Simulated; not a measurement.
**Cd (P6_3/mmc): test of the smearing width in Python**

Wanted for Cd (P6_3/mmc): a test of the smearing width.

Computed with the Python package of the program. Level of theory: DFT PBE, plane waves, PAW.

### 1 The system

Symmetry: P6_3/mmc, No. 194, hexagonal system. The conventional cell has a = 3.093 Å, b = 3.093 Å, c = 10.431 Å, α = 90.00°, β = 90.00°, γ = 120.00°. Around Cd (site symmetry -3m) lie 12 Cd at 3.09 to 3.16 Å. Around Cd (site symmetry -6m2) lie 12 Cd at 3.09 to 3.16 Å.

No structure file is read: the coordinates are typed or built in the script.

### 2 The code

The input, run_smear.py:

```python
"""Smearing width test for Cd."""

import warnings

import dft as az

warnings.simplefilter("ignore", az.DeckWarning)

lattice = az.Lattice.of(
    (3.093068, 0.0, 0.0),
    (-1.546534, 2.678675, 0.0),
    (0.0, 0.0, 10.430737),
)
sites = [
    ("Cd", (0.0, 0.0, 0.0)),
    ("Cd", (1 / 3, 2 / 3, 0.25)),
    ("Cd", (0.0, 0.0, 0.5)),
    ("Cd", (2 / 3, 1 / 3, 0.75)),
]
cd = az.Crystal(lattice=lattice)
for symbol, position in sites:
    cd = cd.atom(symbol, position)

setup = cd.calculation().kpoints(9, 9, 3).stress()

rows = []
for value in [0.25, 0.15, 0.1, 0.05, 0.025]:
    data = setup.occupations("methfessel_paxton", width=value).run(threads=1).report
    rows.append((value, data["free_energy_ev"] / len(data["lattice"]["sites"]), data["n_iterations"], sum(data["stress_gpa"][i][i] for i in range(3)) / 3, data["n_kpoints"]))

print("  width (eV)   F/atom (eV)    iterations       P (GPa)      k-points")
for row in rows:
    print(f"{str(row[0]):>12s}  {row[1]:12.5f}  {row[2]:12d}  {row[3]:12.3f}  {row[4]:12d}")

# differences from the last row
for row in rows[:-1]:
    shift = 1000 * (row[1] - rows[-1][1])
    print(f"{row[0]}: {shift:+.2f} meV/atom" + ("  (within 1 meV)" if abs(shift) < 1 else ""))
```

### 3 The input behind the calls

The package turns the script's settings into the engine's input (first run):

```yaml
crystal:
  lattice:
    - [3.093068, 0.0, 0.0]
    - [-1.546534, 2.678675, 0.0]
    - [0.0, 0.0, 10.430737]
  atoms:
    - { symbol: Cd, position: [0.0, 0.0, 0.0] }
    - { symbol: Cd, position: [0.3333333333333333, 0.6666666666666666, 0.25] }
    - { symbol: Cd, position: [0.0, 0.0, 0.5] }
    - { symbol: Cd, position: [0.6666666666666666, 0.3333333333333333, 0.75] }
kpoints:
  mp_grid:
    grid: [9, 9, 3]
scf:
  occupations:
    method: methfessel_paxton
    width: 0.25
output:
  stress: true
```

### 4 Running it

Command:

```console
> python run_smear.py
```

The program printed:

```text
  width (eV)   F/atom (eV)    iterations       P (GPa)      k-points
        0.25   -8254.42359             6         2.706            24
        0.15   -8254.42326             5         2.756            24
         0.1   -8254.42304             6         2.793            24
        0.05   -8254.42265             5         2.858            24
       0.025   -8254.42250             5         2.877            24
0.25: -1.09 meV/atom
0.15: -0.76 meV/atom  (within 1 meV)
0.1: -0.54 meV/atom  (within 1 meV)
0.05: -0.15 meV/atom  (within 1 meV)
```

Run time: 16 s. Hardware: 1 thread of Arm Neoverse V2, shared host; peak memory 0.41 GiB.

### 5 What changed from run to run

The engine's inputs for some of the other runs:

Run 2, against run 1:

```diff
@@ -17 +17 @@
-    width: 0.25
+    width: 0.15
```

Run 3, against run 1:

```diff
@@ -17 +17 @@
-    width: 0.25
+    width: 0.1
```

Run 4, against run 1:

```diff
@@ -17 +17 @@
-    width: 0.25
+    width: 0.05
```

### 6 The runs side by side

One row for each of the 5 runs:

| run | width (eV) | energy from run 5 (meV/atom) | the same at zero width (meV/atom) | pressure (GPa) | SCF cycles | CPU time (s) |
| --- | --- | --- | --- | --- | --- | --- |
| 1 | 0.25 | -1.09 | -0.93 | 2.71 | 6 | 3.4 |
| 2 | 0.15 | -0.76 | -0.68 | 2.76 | 5 | 3 |
| 3 | 0.1 | -0.54 | -0.42 | 2.79 | 6 | 3.2 |
| 4 | 0.05 | -0.15 | -0.11 | 2.86 | 5 | 3 |
| 5 | 0.025 | 0.00 | 0.00 | 2.88 | 5 | 3 |

Energies are free energies F = E - TS of the smeared occupations. 

### 7 What came out

| quantity | value |
| --- | --- |
| runs compared | 5 |
| last run but one, from the last | -0.15 meV/atom |
| within 5 meV/atom of the last run from | 0.25 |

In words: Going from 0.025 to 0.25 eV changes F by -1.1 meV an atom. This scheme is built to cancel the term in the square of the width, so the shifts stay small and are partly the mesh's error. The pressure moves from 2.88 to 2.71 GPa. For a metal this k-point mesh is coarse: on a finer one energies can move by several to tens of meV an atom and pressures by half a GPa or more, differences at one mesh by less. The narrowest width needs the finest mesh, so the last row is no converged reference. Pressure is positive in compression. No functional is typed, so the default, PBE, holds. Whether this is the phase that is stable at ambient conditions was not tested.
